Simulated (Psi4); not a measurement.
**GeH3O2F (SMILES [OH][GeH]([OH])[F]): CCSD/def2-SVP**

Aim: the energy change on altering one bond length of GeH3O2F at CCSD/def2-SVP, from 2 runs. 

The results are computed with Psi4 1.11.

## (1) Starting point

The species is GeH3O2F (7 atoms), meant as a singlet with charge 0. As SMILES, `[OH][GeH]([OH])[F]`. The coordinates come from a PBE0-D4/def2-TZVP relaxation. This is one conformer, not always the lowest.

Bond lengths: O1–Ge2 1.758 Å, Ge2–O3 1.748 Å, Ge2–F4 1.736 Å, O1–H5 0.961 Å, Ge2–H6 1.522 Å, O3–H7 0.961 Å. Angles: O1–Ge2–O3 108.4°, O1–Ge2–F4 104.7°, O3–Ge2–F4 110.1°, O1–Ge2–H6 116.0°, O3–Ge2–H6 108.9°, F4–Ge2–H6 108.5°, Ge2–O1–H5 112.4°, Ge2–O3–H7 112.8°.

## (2) The energy at CCSD/def2-SVP

Contents of fgeh3o2.json:

```json
{
 "schema_name": "qcschema_input",
 "schema_version": 1,
 "molecule": {
  "schema_name": "qcschema_molecule",
  "schema_version": 2,
  "symbols": ["O", "Ge", "O", "F", "H", "H", "H"],
  "geometry": [-0.66688435, 2.1548547, -1.62384166, -0.20314556, -0.05064466, 0.81711758, 2.8689822, -1.23966034, 0.58127976, -2.38162183, -2.42735321, 0.213917, -2.28505683, 1.96871668, -2.42621937, -0.62625524, 0.91802895, 3.49126902, 3.40982182, -1.45263247, -1.13969383],
  "molecular_charge": 0,
  "molecular_multiplicity": 1,
  "fix_symmetry": "c1",
  "fix_com": true,
  "fix_orientation": true
 },
 "driver": "energy",
 "model": {
  "method": "ccsd",
  "basis": "def2-SVP"
 },
 "keywords": {
  "puream": true,
  "e_convergence": 1e-09,
  "d_convergence": 1e-08,
  "scf_type": "pk",
  "num_frozen_docc": 12
 }
}
```

Run with:

```bash
$ psi4 --qcschema fgeh3o2.json -n 1 --memory 2200MB
```

stdout (excerpt; [...] marks lines left out):

```text
[...]
  Running in c1 symmetry.
[...]
  Nuclear repulsion =  327.327915151877448
[...]
  Multiplicity = 1
[...]
  Nalpha       = 30
  Nbeta        = 30
[...]
    Number of basis functions: 89
[...]
   @RHF iter   1: -2324.99474982361244   -3.79823e+00   2.29873e-02 DIIS/ADIIS
[...]
   @RHF iter  12: -2325.90257604416865   -4.09273e-12   6.68131e-09 DIIS
[...]
    Orbital Energies [Eh]
    ---------------------
    Doubly Occupied:
       1A   -405.267802     2A    -52.189813     3A    -46.292181
       4A    -46.291499     5A    -46.291150     6A    -26.263766
       7A    -20.572159     8A    -20.569331     9A     -7.254701
      10A     -5.235155    11A     -5.234042    12A     -5.232348
      13A     -1.723634    14A     -1.716766    15A     -1.709892
      16A     -1.706243    17A     -1.705278    18A     -1.518878
      19A     -1.331425    20A     -1.308728    21A     -0.783243
      22A     -0.696151    23A     -0.683656    24A     -0.648771
      25A     -0.639955    26A     -0.575132    27A     -0.565532
      28A     -0.534460    29A     -0.525217    30A     -0.502049
[...]
  @RHF Final Energy: -2325.90257604416865
   => Energetics <=
    Nuclear Repulsion Energy =            327.3279151518774484
    One-Electron Energy =               -3895.3230703300232562
    Two-Electron Energy =                1242.0925791339773241
    Total Energy =                      -2325.9025760441686543
[...]
 Multipole Moments:
 ------------------------------------------------------------------------------------
     Multipole            Electronic (a.u.)      Nuclear  (a.u.)        Total (a.u.)
 ------------------------------------------------------------------------------------
 L = 1.  Multiply by 2.5417464519 to convert [e a0] to [Debye]
 Dipole X            :          9.6017443           -9.8199618           -0.2182176
 Dipole Y            :         15.0925549          -14.7111400            0.3814149
 Dipole Z            :        -19.9086171           19.6578762           -0.2507409
 Magnitude           :                                                    0.5059321
[...]
      * MP2 total energy                      = -2326.693507821205912
[...]
      * CCSD total energy                     = -2326.700554952461971
[...]
```

The result, in JSON:

```text
{
 "driver": "energy",
 "model": {
  "method": "ccsd",
  "basis": "def2-SVP"
 },
 "success": true,
 "return_result": -2326.700554952462,
 "properties": {
  "calcinfo_nbasis": 89,
  "calcinfo_nmo": 89,
  "calcinfo_nalpha": 30,
  "calcinfo_nbeta": 30,
  "calcinfo_natom": 7,
  "nuclear_repulsion_energy": 327.32791515187745,
  "return_energy": -2326.700554952462,
  "scf_one_electron_energy": -3895.3230703300233,
  "scf_two_electron_energy": 1242.0925791339773,
  "scf_dipole_moment": [-0.21821758740802188, 0.3814149188980398, -0.25074087913843357],
  "scf_total_energy": -2325.9025760441687,
  "scf_iterations": 12,
  "mp2_same_spin_correlation_energy": -0.22320056220021445,
  "mp2_opposite_spin_correlation_energy": -0.5677312148260505,
  "mp2_singles_energy": -7.625122622148454e-28,
  "mp2_doubles_energy": -0.7909317770262649,
  "mp2_correlation_energy": -0.7909317770262649,
  "mp2_total_energy": -2326.693507821206,
  "ccsd_same_spin_correlation_energy": -0.19646154094187285,
  "ccsd_opposite_spin_correlation_energy": -0.6015173673405035,
  "ccsd_singles_energy": 0.0,
  "ccsd_doubles_energy": -0.7979789082823764,
  "ccsd_correlation_energy": -0.7979789082823763,
  "ccsd_total_energy": -2326.700554952462,
  "ccsd_iterations": 15
 }
}
```

Wall time 18 s (1 thread of Intel Xeon 6975P-C (Granite Rapids), shared host); peak memory 0.53 GiB.

## (3) The distorted shape, same level

Contents of fgeh3o2.xyz:

```xyz
7
FGeH3O2
O      0.569370     2.146492    -0.603932
Ge     0.814770     0.979392     0.687768
O      2.440470     0.350192     0.562968
F     -1.260300    -1.284500     0.113200
H     -0.286930     2.047992    -1.028532
H      0.590870     1.491992     2.102868
H      2.726670     0.237492    -0.347732
```

Contents of run.py:

```python
import numpy as np
from ase.calculators.psi4 import Psi4
from ase.io import read

atoms = read('fgeh3o2.xyz')
calc = Psi4(atoms=atoms, method='ccsd', basis='def2-SVP', memory='2200MB', num_threads=1, charge=0, multiplicity=1, label='psi4-calc', reference='rhf')
calc.psi4.set_options({'puream': True, 'e_convergence': 1e-09, 'd_convergence': 1e-08, 'scf_type': 'pk', 'num_frozen_docc': 12})
atoms.calc = calc

print(f'energy: {atoms.get_potential_energy():.6f} eV')
```

Run with:

```bash
$ python run.py
```

psi4-calc.dat (excerpt; [...] marks lines left out):

```text
[...]
  Running in c1 symmetry.
[...]
  Nuclear repulsion =  278.769474699816669
[...]
  Multiplicity = 1
[...]
  Nalpha       = 30
  Nbeta        = 30
[...]
    Number of basis functions: 89
[...]
   @RHF iter   1: -2324.72965084652378   -4.15981e+00   2.31211e-02 ADIIS/DIIS
[...]
   @RHF iter  15: -2325.69340416730120   -1.27329e-11   5.48776e-09 DIIS
[...]
    Orbital Energies [Eh]
    ---------------------
    Doubly Occupied:
       1A   -405.361272     2A    -52.283315     3A    -46.386854
       4A    -46.384021     5A    -46.383614     6A    -26.065328
       7A    -20.643255     8A    -20.637648     9A     -7.343799
      10A     -5.325318    11A     -5.320680    12A     -5.319106
      13A     -1.802738    14A     -1.800935    15A     -1.796317
      16A     -1.793293    17A     -1.791390    18A     -1.395593
      19A     -1.370637    20A     -1.275383    21A     -0.831704
      22A     -0.755590    23A     -0.675696    24A     -0.637709
      25A     -0.596969    26A     -0.587880    27A     -0.569819
      28A     -0.421192    29A     -0.420859    30A     -0.371662
[...]
  @RHF Final Energy: -2325.69340416730120
   => Energetics <=
    Nuclear Repulsion Energy =            278.7694746998166693
    One-Electron Energy =               -3796.2266059729950030
    Two-Electron Energy =                1191.7637271058767965
    Total Energy =                      -2325.6934041673011961
[...]
 Multipole Moments:
 ------------------------------------------------------------------------------------
     Multipole            Electronic (a.u.)      Nuclear  (a.u.)        Total (a.u.)
 ------------------------------------------------------------------------------------
 L = 1.  Multiply by 2.5417464519 to convert [e a0] to [Debye]
 Dipole X            :          0.1292586            1.5321723            1.6614310
 Dipole Y            :          1.5093263            0.9587532            2.4680795
 Dipole Z            :          2.9568245           -2.7638268            0.1929977
 Magnitude           :                                                    2.9814455
[...]
      * MP2 total energy                      = -2326.505086543451398
[...]
      * CCSD total energy                     = -2326.513360350795665
```

On the terminal:

```text
energy: -63307.653139 eV
```

Wall time 29 s (1 thread of Intel Xeon 6975P-C (Granite Rapids), shared host); peak memory 0.54 GiB.

## (4) Outcome

At CCSD/def2-SVP, 12 core orbitals frozen:

| quantity | value |
| --- | --- |
| first shape: total energy | -2326.70055 Eh |
| first shape: HOMO energy (Hartree–Fock orbitals) | -13.66 eV |
| first shape: LUMO energy (Hartree–Fock orbitals) | 4.01 eV |
| first shape: HOMO–LUMO gap (Hartree–Fock orbitals) | 17.67 eV |
| first shape: correlation energy (12 core orbitals frozen) | -798.0 mEh |
| first shape: T1 diagnostic | 0.012 |
| distorted shape: total energy | -2326.51336 Eh |
| distorted shape: HOMO energy (Hartree–Fock orbitals) | -10.11 eV |
| distorted shape: LUMO energy (Hartree–Fock orbitals) | -1.10 eV |
| distorted shape: HOMO–LUMO gap (Hartree–Fock orbitals) | 9.02 eV |
| distorted shape: correlation energy (12 core orbitals frozen) | -820.0 mEh |
| distorted shape: T1 diagnostic | 0.040 |
| energy change with the Ge2–F4 bond stretched from 1.736 to 3.124 Å | 5.094 eV |

In words: One bond (distorted shape) is far stretched, which a spin-restricted single reference describes badly; a broken-symmetry solution may lie lower. With the Ge2–F4 bond stretched from 1.736 to 3.124 Å the energy rises by 5.09 eV (117 kcal/mol). The first shape isn't relaxed at this level, so the change isn't measured from a minimum. A restricted reference can't describe the breaking bond well at this length. The T1 diagnostic (distorted shape) of 0.040 is above the customary mark for such species, so a single reference may not serve.
